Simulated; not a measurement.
# Rb3S2: which structure is lowest, part 3 of 4

Aim: relax 2 candidate structures of Rb3S2 by the same steps and rank them by energy.

DFT PBE, scalar-relativistic, plane waves, PAW.

### Step 7. Rough relaxation on the coarse mesh (candidate B)

File input.yaml:

```yaml
crystal:
  lattice:
    - [2.185223105, 1.2616391479, 10.1296175582]
    - [-2.185223105, 1.2616391479, 10.1296175582]
    - [0.0, -2.5232782957, 10.1296175582]
  atoms:
    - { symbol: Rb, position: [0.0, 0.0, 0.0] }
    - { symbol: Rb, position: [0.2095, 0.2095, 0.2095] }
    - { symbol: Rb, position: [0.7905, 0.7905, 0.7905] }
    - { symbol: S, position: [0.4, 0.4, 0.4] }
    - { symbol: S, position: [0.6, 0.6, 0.6] }
basis:
  ecutwfc: 420
kpoints:
  mp_grid: { grid: [6, 6, 6] }
hamiltonian:
  xc: pbe
scf:
  occupations: { method: gaussian, width: 0.1 }
  lower_state_search: "off"
output:
  forces: true
  stress: true
  eigenvalues: true
relax:
  adjacent_minimum: "off"
  f_tol: 0.04
  max_steps: 70
  cell: { stress_tol: 0.4 }
```

The run is started by

```bash
> dft run input.yaml --threads 1 --pin off --max-ram 2560MiB --backend cpu --events-out ev --progress --plain --runs-dir out
```

What it wrote:

```text
Warning: RAYON_NUM_THREADS=1 ignored (pool sized by the plan → 1); use --threads N
basis.fft_grid_basis auto: the FFT boxes are laid along the combinations [[1, 0, -1], [0, 1, -1], [0, 0, 1]] of the cell's own vectors, 4.370, 4.370 and 10.439 Å long. The dense box has 30×30×72 points. Along the cell's own vectors, as sized, it would have 72×72×72, 5.76 times as many. Of the 12 symmetry operations that the crystal satisfies within crystal.symmetry.tolerance (time reversal apart; of a slab, those that keep its plane) the dense box along the cell's own vectors carries 12, and the one as laid loses 8 of those. basis.fft_grid_basis: typed keeps the cell's own vectors: state it where this run's energies or levels are differenced outside the engine with another run's, or held beside a run that keeps those vectors.
Engine: dft, x86_64-unknown-linux-gnu
Pseudopotentials: kind: paw
Pseudopotential: Rb, paw, valence charge 9, recommended cutoff 420 eV (normal), Rb.paw
Pseudopotential: S, paw, valence charge 6, recommended cutoff 420 eV (normal), S.paw
Functional definition: PBE
  parameter kappa = 0.804
  parameter beta = 0.06672455060314922
  exchange = pbe_x(kappa = kappa, mu = beta*pi^2/3)
  correlation = pbe_c(beta = beta)
Crystal: 5 atoms, lattice volume = 167.562 Å³
Basis set: ecut = 420 eV, 3285 PW (Γ), FFT grids on a1−a3, a2−a3, a3, exchange–correlation on 60×60×144 points (8 copies of the dense FFT grid, shifted against one another)
Bands: 25, of which v1, the nominal top of the filled ones, is band 20 counted from 1 (19 counted from 0)
Symmetry: 12 space group operations
Space group: R-3m (ITA 166), of the structure as read, at distance tolerance 5.5e-5 Å
k-points: 32 of 216
Non-local potential: Rb, projectors of the file, l = 0: 3, l = 1: 2, l = 2: 2
Non-local potential: S, projectors of the file, l = 0: 2, l = 1: 2, l = 2: 2
PAW form: soft (Blöchl's): semilocal exchange-correlation on the pseudo side does not see the compensation charge
PAW one-centre angular grid: Rb, 110 points (default); XC on 64 Gauss nodes
PAW one-centre angular grid: S, 110 points (default); XC on 64 Gauss nodes
Initial density: superposition of atomic densities (neutral atoms: chi_scale 0, normalization atom), corrected by the library's trained network
Initial wavefunctions: pseudopotential atomic-orbital guess
Functional: x = pbe(κ = 0.804, μ = 0.2195149727645171), c = pbe(β = 0.06672455060314922)
SCF iter   1: F=—  HF=-11608.739081 eV  |F-HF|=—  |Δ(HF+E_count)|=         —  Δρ=2.56e-3  dr2=1.85e-2  ethr=1.77e-3  ⟨swp⟩=10.2  Hψ=4837  notcnv=0
preconditioner: auto → LDOS  [metal: Δε(μ)=0.025 eV  Ē_g=11.025 eV  σ=0.100 eV  W_gap=0.14  n_scr=30 (ndim 8)  ℏωp=16.5 eV  f_vac=0.028  D(μ)=8.44/eV (n_scr^D=74)  β→1.0]
SCF iter   2: F=—  HF=-11608.734197 eV  |F-HF|=—  |Δ(HF+E_count)|=   4.88e-3  Δρ=9.51e-4  dr2=2.18e-3  ethr=4.74e-5  ⟨swp⟩=2.5  Hψ=1537  notcnv=0  defer=1
SCF iter   3: F=—  HF=-11608.734103 eV  |F-HF|=—  |Δ(HF+E_count)|=   9.40e-5  Δρ=4.29e-4  dr2=7.23e-4  ethr=5.59e-6  ⟨swp⟩=2.0  Hψ=1162  notcnv=0  defer=1
SCF iter   4: F=—  HF=-11608.734050 eV  |F-HF|=—  |Δ(HF+E_count)|=   5.37e-5  Δρ=2.37e-4  dr2=1.16e-4  ethr=1.85e-6  ⟨swp⟩=2.0  Hψ=943  notcnv=0  defer=1
SCF iter   5: F=—  HF=-11608.734046 eV  |F-HF|=—  |Δ(HF+E_count)|=   3.73e-6  Δρ=6.67e-5  dr2=1.55e-5  ethr=2.97e-7  ⟨swp⟩=2.3  Hψ=1297  notcnv=0  defer=1
SCF iter   6: F=—  HF=-11608.733924 eV  |F-HF|=—  |Δ(HF+E_count)|=   1.22e-4  Δρ=1.53e-5  dr2=6.09e-7  ethr=3.97e-8  ⟨swp⟩=2.2  Hψ=1080  notcnv=0  defer=1
SCF iter   7: F=—  HF=-11608.733924 eV  |F-HF|=—  |Δ(HF+E_count)|=   6.48e-8  Δρ=6.88e-6  dr2=1.20e-7  ethr=2.56e-10  ⟨swp⟩=10.7  Hψ=4464  notcnv=0
SCF iter   8: F=-11608.733924 eV  HF=-11608.733924 eV  |F-HF|=2.40e-9  |Δ(HF+E_count)|=   2.59e-8  Δρ=1.62e-6  dr2=6.65e-9  ethr=2.56e-10  ⟨swp⟩=4.0  Hψ=2716  notcnv=0
SCF 1 converged in 8 iterations: F = -11608.733924 eV  dr2 = 6.65e-9
relax step   1: F+E_penalty+E_count = -11608.73392441 eV  Δ(F+E_penalty+E_count) = +0.000e0 eV  max|allowed force component| = 5.341e-1 eV/Å  Δτ_max = 0.0000 Å  P = +3.630 GPa  Ω = 167.562 Å³  (8 SCF iters, dr2 threshold 1.00e-7 eV, accepted)
Crystal: 5 atoms, lattice volume = 185.002 Å³
Basis set: ecut = 420 eV, 3633 PW (Γ), FFT grids on a1−a3, a2−a3, a3, exchange–correlation on 60×60×144 points (8 copies of the dense FFT grid, shifted against one another)
Initial density: handed on by an earlier stage of this run
Initial wavefunctions: those handed on with the density
iter 1 solved again at ethr=3.98e-4 eV; its pass at ethr=3.10e-3 eV (dr2=1.55e-1 eV) is discarded
SCF iter   1: F=—  HF=-11609.226183 eV  |F-HF|=—  |Δ(HF+E_count)|=         —  Δρ=5.62e-3  dr2=1.55e-1  ethr=3.98e-4  ⟨swp⟩=1.0  Hψ=5373  notcnv=0
preconditioner: auto → LDOS  [metal: Δε(μ)=0.001 eV  Ē_g=11.209 eV  σ=0.100 eV  W_gap=0.01  n_scr=30 (ndim 8)  ℏωp=15.7 eV  f_vac=0.070  D(μ)=14.20/eV (n_scr^D=168)  β→1.0]
SCF iter   2: F=—  HF=-11609.209595 eV  |F-HF|=—  |Δ(HF+E_count)|=   1.66e-2  Δρ=4.60e-3  dr2=6.11e-2  ethr=3.97e-4  ⟨swp⟩=3.2  Hψ=1693  notcnv=0  defer=1
SCF iter   3: F=—  HF=-11609.190827 eV  |F-HF|=—  |Δ(HF+E_count)|=   1.88e-2  Δρ=5.76e-4  dr2=1.89e-3  ethr=1.57e-4  ⟨swp⟩=2.0  Hψ=1452  notcnv=0  defer=1
SCF iter   4: F=—  HF=-11609.190992 eV  |F-HF|=—  |Δ(HF+E_count)|=   1.65e-4  Δρ=3.58e-4  dr2=3.79e-4  ethr=4.85e-6  ⟨swp⟩=3.0  Hψ=1409  notcnv=0  defer=1
SCF iter   5: F=—  HF=-11609.191096 eV  |F-HF|=—  |Δ(HF+E_count)|=   1.04e-4  Δρ=1.50e-4  dr2=7.77e-5  ethr=9.72e-7  ⟨swp⟩=2.6  Hψ=1235  notcnv=0  defer=1
SCF iter   6: F=—  HF=-11609.191112 eV  |F-HF|=—  |Δ(HF+E_count)|=   1.61e-5  Δρ=3.36e-5  dr2=3.96e-6  ethr=1.99e-7  ⟨swp⟩=2.9  Hψ=1327  notcnv=0  defer=1
SCF iter   7: F=—  HF=-11609.191113 eV  |F-HF|=—  |Δ(HF+E_count)|=   1.64e-6  Δρ=1.91e-5  dr2=8.08e-7  ethr=1.28e-9  ⟨swp⟩=8.4  Hψ=4036  notcnv=0
SCF iter   8: F=-11609.191113 eV  HF=-11609.191113 eV  |F-HF|=2.10e-8  |Δ(HF+E_count)|=   1.61e-7  Δρ=4.63e-6  dr2=8.85e-8  ethr=1.28e-9  ⟨swp⟩=4.0  Hψ=2741  notcnv=0
SCF 2 converged in 8 iterations: F = -11609.191113 eV  dr2 = 8.85e-8
relax step   2: F+E_penalty+E_count = -11609.19111310 eV  Δ(F+E_penalty+E_count) = -4.572e-1 eV  max|allowed force component| = 1.868e-1 eV/Å  Δτ_max = 0.1043 Å  P = +1.830 GPa  Ω = 185.002 Å³  energy of the carried Pulay correction = -8.828e-5 eV  (8 SCF iters, dr2 threshold 5.00e-7 eV, accepted)
Crystal: 5 atoms, lattice volume = 200.819 Å³
Basis set: ecut = 420 eV, 3891 PW (Γ), FFT grids on a1−a3, a2−a3, a3, exchange–correlation on 60×60×144 points (8 copies of the dense FFT grid, shifted against one another)
iter 1 solved again at ethr=5.66e-4 eV; its pass at ethr=3.10e-3 eV (dr2=2.21e-1 eV) is discarded
SCF iter   1: F=—  HF=-11609.469704 eV  |F-HF|=—  |Δ(HF+E_count)|=         —  Δρ=8.10e-3  dr2=2.21e-1  ethr=5.66e-4  ⟨swp⟩=1.0  Hψ=5384  notcnv=0
preconditioner: auto → LDOS  [insulator: Δε(μ)=2.405 eV  Ē_g=11.412 eV  σ=0.100 eV  W_gap=0.53  n_scr=30 (ndim 8)  ℏωp=15.1 eV  f_vac=0.102  D(μ)=18.09/eV (n_scr^D=210)  ε∞_Penn≈2.7  β→1.0]
SCF iter   2: F=—  HF=-11609.473421 eV  |F-HF|=—  |Δ(HF+E_count)|=   3.72e-3  Δρ=9.16e-3  dr2=1.58e-1  ethr=5.66e-4  ⟨swp⟩=3.2  Hψ=1726  notcnv=0  defer=2
SCF iter   3: F=—  HF=-11609.427410 eV  |F-HF|=—  |Δ(HF+E_count)|=   4.60e-2  Δρ=1.65e-3  dr2=5.62e-3  ethr=4.06e-4  ⟨swp⟩=2.4  Hψ=1518  notcnv=0  defer=15
SCF iter   4: F=—  HF=-11609.427984 eV  |F-HF|=—  |Δ(HF+E_count)|=   5.75e-4  Δρ=2.07e-3  dr2=6.78e-3  ethr=1.44e-5  ⟨swp⟩=2.1  Hψ=1309  notcnv=0  defer=15
SCF iter   5: F=—  HF=-11609.426769 eV  |F-HF|=—  |Δ(HF+E_count)|=   1.22e-3  Δρ=3.34e-4  dr2=3.27e-4  ethr=1.44e-5  ⟨swp⟩=1.0  Hψ=785  notcnv=0  defer=15
SCF iter   6: F=—  HF=-11609.426916 eV  |F-HF|=—  |Δ(HF+E_count)|=   1.48e-4  Δρ=3.46e-4  dr2=2.17e-4  ethr=8.39e-7  ⟨swp⟩=2.7  Hψ=1321  notcnv=0  defer=16
SCF iter   7: F=—  HF=-11609.426881 eV  |F-HF|=—  |Δ(HF+E_count)|=   3.55e-5  Δρ=1.00e-4  dr2=1.95e-5  ethr=5.57e-7  ⟨swp⟩=1.0  Hψ=788  notcnv=0  defer=18
SCF iter   8: F=-11609.426878 eV  HF=-11609.426878 eV  |F-HF|=6.85e-8  |Δ(HF+E_count)|=   3.01e-6  Δρ=1.19e-5  dr2=3.40e-7  ethr=1.28e-9  ⟨swp⟩=8.4  Hψ=4289  notcnv=0
SCF 3 converged in 8 iterations: F = -11609.426878 eV  dr2 = 3.40e-7
relax step   3: F+E_penalty+E_count = -11609.42687774 eV  Δ(F+E_penalty+E_count) = -2.358e-1 eV  max|allowed force component| = 1.886e-1 eV/Å  Δτ_max = 0.0940 Å  P = +0.719 GPa  Ω = 200.819 Å³  energy of the carried Pulay correction = -1.612e-4 eV  (8 SCF iters, dr2 threshold 5.00e-7 eV, accepted)
[... from here on, the SCF cycles and remarks between the steps are left out ...]
relax step   4: F+E_penalty+E_count = -11609.57879825 eV  Δ(F+E_penalty+E_count) = -1.519e-1 eV  max|allowed force component| = 4.550e-2 eV/Å  Δτ_max = 0.1751 Å  P = +0.302 GPa  Ω = 213.065 Å³  energy of the carried Pulay correction = -2.135e-4 eV  (10 SCF iters, dr2 threshold 5.00e-7 eV, accepted)
relax step   5: F+E_penalty+E_count = -11609.63115456 eV  Δ(F+E_penalty+E_count) = -5.236e-2 eV  max|allowed force component| = 9.672e-2 eV/Å  Δτ_max = 0.1454 Å  P = -0.406 GPa  Ω = 224.012 Å³  energy of the carried Pulay correction = -2.575e-4 eV  (8 SCF iters, dr2 threshold 5.00e-7 eV, accepted)
relax step   6: F+E_penalty+E_count = -11609.66039846 eV  Δ(F+E_penalty+E_count) = -2.924e-2 eV  max|allowed force component| = 2.594e-2 eV/Å  Δτ_max = 0.0661 Å  P = -0.056 GPa  Ω = 215.045 Å³  energy of the carried Pulay correction = -2.216e-4 eV  (7 SCF iters, dr2 threshold 5.00e-7 eV, accepted)
relax step   7: F+E_penalty+E_count = -11609.68116091 eV  Δ(F+E_penalty+E_count) = -2.076e-2 eV  max|allowed force component| = 2.514e-3 eV/Å  Δτ_max = 0.0329 Å  P = -0.012 GPa  Ω = 207.703 Å³  energy of the carried Pulay correction = -1.910e-4 eV  (9 SCF iters, accepted)
relax step   8: F+E_penalty+E_count = -11609.70142906 eV  Δ(F+E_penalty+E_count) = -2.027e-2 eV  max|allowed force component| = 1.174e-2 eV/Å  Δτ_max = 0.0281 Å  P = -0.042 GPa  Ω = 200.454 Å³  energy of the carried Pulay correction = -1.596e-4 eV  (8 SCF iters, accepted)
relax step   9: F+E_penalty+E_count = -11609.72548841 eV  Δ(F+E_penalty+E_count) = -2.406e-2 eV  max|allowed force component| = 5.061e-2 eV/Å  Δτ_max = 0.0412 Å  P = -0.039 GPa  Ω = 191.961 Å³  energy of the carried Pulay correction = -1.211e-4 eV  (8 SCF iters, accepted)
relax step  10: F+E_penalty+E_count = -11609.75865708 eV  Δ(F+E_penalty+E_count) = -3.317e-2 eV  max|allowed force component| = 1.213e-1 eV/Å  Δτ_max = 0.0748 Å  P = -0.039 GPa  Ω = 182.936 Å³  energy of the carried Pulay correction = -7.828e-5 eV  (7 SCF iters, dr2 threshold 1.60e-7 eV, accepted)
relax step  11: F+E_penalty+E_count = -11609.80139618 eV  Δ(F+E_penalty+E_count) = -4.274e-2 eV  max|allowed force component| = 1.829e-1 eV/Å  Δτ_max = 0.1242 Å  P = -0.049 GPa  Ω = 173.670 Å³  energy of the carried Pulay correction = -3.194e-5 eV  (6 SCF iters, dr2 threshold 5.00e-7 eV, accepted)
relax step  12: F+E_penalty+E_count = -11609.83739325 eV  Δ(F+E_penalty+E_count) = -3.600e-2 eV  max|allowed force component| = 7.378e-2 eV/Å  Δτ_max = 0.1943 Å  P = -0.104 GPa  Ω = 170.419 Å³  energy of the carried Pulay correction = -1.509e-5 eV  (7 SCF iters, dr2 threshold 5.00e-7 eV, accepted)
relax step  13: F+E_penalty+E_count = -11609.83970716 eV  Δ(F+E_penalty+E_count) = -2.314e-3 eV  max|allowed force component| = 7.193e-2 eV/Å  Δτ_max = 0.0339 Å  P = -0.052 GPa  Ω = 169.911 Å³  energy of the carried Pulay correction = -1.242e-5 eV  (6 SCF iters, dr2 threshold 3.40e-7 eV, accepted)
relax step  14: F+E_penalty+E_count = -11609.83168959 eV  Δ(F+E_penalty+E_count) = +8.018e-3 eV  max|allowed force component| = 1.031e-1 eV/Å  Δτ_max = 0.1814 Å  P = +0.013 GPa  Ω = 177.353 Å³  energy of the carried Pulay correction = -5.066e-5 eV  (7 SCF iters, dr2 threshold 3.23e-7 eV, rejected (line search))
relax step  15: F+E_penalty+E_count = -11609.84703340 eV  Δ(F+E_penalty+E_count) = -7.326e-3 eV  max|allowed force component| = 9.967e-3 eV/Å  Δτ_max = 0.0933 Å  P = -0.032 GPa  Ω = 170.948 Å³  energy of the carried Pulay correction = -1.785e-5 eV  (9 SCF iters, accepted)
Basis set: ecut = 420 eV, 3303 PW (Γ), FFT grids on a1−a3, a2−a3, a3, exchange–correlation on 80×80×100 points (8 copies of the dense FFT grid, shifted against one another)
Initial wavefunctions: pseudopotential atomic-orbital guess (no wavefunctions were taken with the density)
iter 1 solved again at ethr=1.83e-7 eV; its pass at ethr=3.10e-3 eV (dr2=7.16e-5 eV) is discarded
SCF iter   1: F=—  HF=-11609.872649 eV  |F-HF|=—  |Δ(HF+E_count)|=         —  Δρ=5.43e-4  dr2=6.07e-5  ethr=1.83e-7  ⟨swp⟩=3.8  Hψ=6572  notcnv=0
preconditioner: auto → Kerker (q_TF=auto, 2.133 Å⁻¹)  [metal: Δε(μ)=0.022 eV  Ē_g=11.646 eV  σ=0.100 eV  W_gap=0.13  n_scr=28 (ndim 8)  ℏωp=16.3 eV  f_vac=0.004  D(μ)=4.78/eV (n_scr^D=28)]
SCF iter   2: F=—  HF=-11609.872849 eV  |F-HF|=—  |Δ(HF+E_count)|=   2.01e-4  Δρ=2.90e-4  dr2=1.66e-5  ethr=1.56e-7  ⟨swp⟩=2.0  Hψ=962  notcnv=0
SCF iter   3: F=—  HF=-11609.872923 eV  |F-HF|=—  |Δ(HF+E_count)|=   7.43e-5  Δρ=1.05e-5  dr2=7.59e-8  ethr=4.25e-8  ⟨swp⟩=2.0  Hψ=1328  notcnv=0
SCF iter   4: F=—  HF=-11609.873006 eV  |F-HF|=—  |Δ(HF+E_count)|=   8.20e-5  Δρ=2.20e-6  dr2=1.45e-8  ethr=8.21e-12  ⟨swp⟩=8.1  Hψ=4277  notcnv=0
SCF iter   5: F=-11609.873006 eV  HF=-11609.873006 eV  |F-HF|=1.09e-10  |Δ(HF+E_count)|=   1.53e-9  Δρ=6.92e-7  dr2=1.28e-9  ethr=8.21e-12  ⟨swp⟩=5.7  Hψ=3227  notcnv=0
SCF 16 converged in 5 iterations: F = -11609.873006 eV  dr2 = 1.28e-9
relax step  16: F+E_penalty+E_count = -11609.87300550 eV  Δ(F+E_penalty+E_count) = -2.597e-2 eV  max|allowed force component| = 9.685e-3 eV/Å  Δτ_max = 0.0000 Å  P = +0.139 GPa  Ω = 170.948 Å³  stress off target by 1.85e-1 GPa  SCF on the basis re-selected at this cell (its energy is not comparable with the rows above)  (5 SCF iters)
basis re-selected at this cell: Δ(F+E_penalty+E_count) = -2.597e-2 eV, ΔP = +0.172 GPa vs the last step (what re-selecting the basis moved, of the pressure what is left beyond the Pulay correction that the steps carried, after the strain that the cell walked since its last selection, with what the two solves' SCF thresholds leave and, on support functions, any second-order correction that the steps lacked; it is no measure of the basis error at this ecutwfc). The dense FFT grid was sized anew with the basis: this SCF ran on 40×40×50 points, the steps before it on 30×30×72, so part of this shift can come from that change (see relax.cell in the input reference). This SCF's stress stands 1.85e-1 GPa from its target on what of the cell is left free (relax.cell.stress_tol is 4.00e-1 GPa) and its largest allowed force component is 9.68e-3 eV/Å (relax.f_tol is 4.00e-2 eV/Å): within both
SCF converged after 5 iterations
Free energy (F): -11609.873006 eV
Harris-Foulkes:  -11609.873006 eV  (|F-HF|=1.09e-10)
Internal energy: -11609.849098 eV  (E = F + TS)
E sigma→0 (E₀):  -11609.861052 eV
Entropy (-TS):   -0.023908 eV (-4.782 meV/atom)
Fermi energy:    4.509948 eV
--- Per-component energies (eV) ---
  E_band       = -241.752315
  E_kinetic    = 790.928460
  E_local      = -1814.893708  (includes V_loc(G=0)·N_el)
  E_nonlocal   = 576.355804
  E_hartree    = 456.558405
  E_xc         = -586.894761
  E_vxc        = -586.727412  (∫ρ·V_xc dr)
  E_paw        = -9054.334774  (= ΣΔE_a)
  E_vpaw       = -120.531937  (= ΣTr[D̂ρ^β])
  E_aug_tail   = 0.000001  (compensation charges beyond the density's cutoff)
  E_ewald      = -1977.568524
  E_smearing   = -0.023908  (= −TS)
  E_closure    = 0.000000  (closes the sum)
  Σ components = -11609.873006   (vs F -11609.873006, Δ=0.00e0)
--- Forces (eV/Å), atoms counted from 1 ---
  atom   1  Rb     0.00000000     0.00000000    -0.00000000
  atom   2  Rb    -0.00000000    -0.00000000    -0.00968498
  atom   3  Rb     0.00000000     0.00000000     0.00968498
  atom   4  S     -0.00000000     0.00000000     0.00370576
  atom   5  S      0.00000000    -0.00000000    -0.00370576
  max |Σ_I F_I| component: 1.73e-18 eV/Å
--- Stress (GPa, compression-positive) ---
        0.185003       0.000000       0.000000
        0.000000       0.185003      -0.000000
        0.000000      -0.000000       0.048096
  P = ⅓ Tr σ = 0.1394 GPa (1.394 kbar)
--- Band table (eV; the first three rows and the last of 32) ---
  k-point 0: bands = ["-22.5508", "-22.3998", "-22.3362", "-6.9842", "-6.7571", "-6.6562", "-6.6562", "-6.6283", "-6.6283", "-6.4634", "-6.3587", "-6.3243", "-6.3243", "-5.7899", "2.2874", "3.2198", "3.2198", "3.3578", "3.3578", "4.8790", "6.3045", "8.9453", "9.2936", "9.2936", "9.5948"]
  k-point 1: bands = ["-22.5475", "-22.3982", "-22.3403", "-7.0505", "-6.8845", "-6.7420", "-6.6793", "-6.6363", "-6.6089", "-6.5151", "-6.3712", "-6.3026", "-6.0114", "-5.7510", "2.3245", "3.0269", "3.2442", "3.4220", "3.4431", "4.8174", "6.8435", "8.7877", "9.1282", "9.3354", "9.4167"]
  k-point 2: bands = ["-22.5411", "-22.3916", "-22.3515", "-7.2618", "-6.9578", "-6.8282", "-6.7062", "-6.6670", "-6.5736", "-6.5059", "-6.3457", "-6.2639", "-5.7969", "-5.6117", "2.4236", "2.7627", "3.3113", "3.5379", "3.6013", "4.6792", "7.7949", "8.5507", "8.8486", "9.0545", "9.7382"]
  k-point 31: bands = ["-22.5433", "-22.4132", "-22.3305", "-6.9332", "-6.7488", "-6.7488", "-6.6920", "-6.6812", "-6.4783", "-6.4783", "-6.3809", "-6.3809", "-6.2416", "-5.8087", "2.7233", "2.9771", "2.9771", "3.7006", "3.7006", "3.8926", "7.5365", "7.6700", "8.3687", "8.3687", "9.4870"]
--- Relaxed structure (15 steps of the walk, 14 accepted, 1 SCFs on fresh bases) ---
  F+E_penalty+E_count = -11609.87300550 eV   max|allowed force component| = 9.685e-3 eV/Å   (the final SCF, on the basis selected at the relaxed cell)
  cell:  # Å, volume = 170.9482 Å³
    - [2.7408542492350083, 1.5824329386161688, 6.5690401310902]
    - [-2.7408542492350083, 1.5824329386161688, 6.5690401310902]
    - [7.1996086186801555e-34, -3.1648658771999156, 6.569040131098012]
  atoms:
    - { symbol: Rb, position: [6.850104521142537e-20, 6.850104521142491e-20, 6.850104522978934e-20] }
    - { symbol: Rb, position: [0.2192013773311342, 0.2192013773311342, 0.2192013773311342] }
    - { symbol: Rb, position: [0.7807986226688661, 0.7807986226688661, 0.7807986226688661] }
    - { symbol: S, position: [0.4203990774491697, 0.4203990774491697, 0.42039907744916966] }
    - { symbol: S, position: [0.5796009225508304, 0.5796009225508304, 0.5796009225508305] }
```

Run time: 69 s. Hardware: 1 thread of Intel Xeon 6975P-C (Granite Rapids), shared host; peak memory 0.5 GiB.

Step by step:

| step | E - E(step 1) (eV/cell) | largest force component (eV/Å) | pressure (GPa) | volume (Å³) |
| --- | --- | --- | --- | --- |
| 1 | 0.0000 | 0.5341 | 3.63 | 167.56 |
| 2 | -0.4572 | 0.1868 | 1.83 | 185.00 |
| 3 | -0.6930 | 0.1886 | 0.72 | 200.82 |
| 4 | -0.8449 | 0.0455 | 0.30 | 213.07 |
| 5 | -0.8972 | 0.0967 | -0.41 | 224.01 |
| 6 | -0.9265 | 0.0259 | -0.06 | 215.05 |
| 7 | -0.9472 | 0.0025 | -0.01 | 207.70 |
| 8 | -0.9675 | 0.0117 | -0.04 | 200.45 |
| 9 | -0.9916 | 0.0506 | -0.04 | 191.96 |
| 10 | -1.0247 | 0.1213 | -0.04 | 182.94 |
| 11 | -1.0675 | 0.1829 | -0.05 | 173.67 |
| 12 | -1.1035 | 0.0738 | -0.10 | 170.42 |
| 13 | -1.1058 | 0.0719 | -0.05 | 169.91 |
| 14 | -1.0978 | 0.1031 | 0.01 | 177.35 |
| 15 | -1.1131 | 0.0100 | -0.03 | 170.95 |
| 16 | -1.1391 | 0.0097 | 0.14 | 170.95 |

Step 1 is the start. Step 16 repeats the geometry before it on a plane-wave basis chosen anew for that cell, so its energy need not be comparable with the rows above. Step 14 was tried and not accepted.

Lengths and angles in the start's conventional setting:

|  | before | after | change |
| --- | --- | --- | --- |
| a (Å) | 4.370 | 5.482 | +25.4 % |
| b (Å) | 4.370 | 5.482 | +25.4 % |
| c (Å) | 30.389 | 19.707 | -35.2 % |
| volume (Å³/atom) | 33.51 | 34.19 | +2.0 % |
| shortest distance (Å) | 3.063 | 3.137 | +2.4 % |
| space group (0.01 Å) | R-3m | R-3m | same |

Forces and stress were held to the start's 12 operations: a distortion of lower symmetry was not tested.

(Part 3 of 4 ends here.)
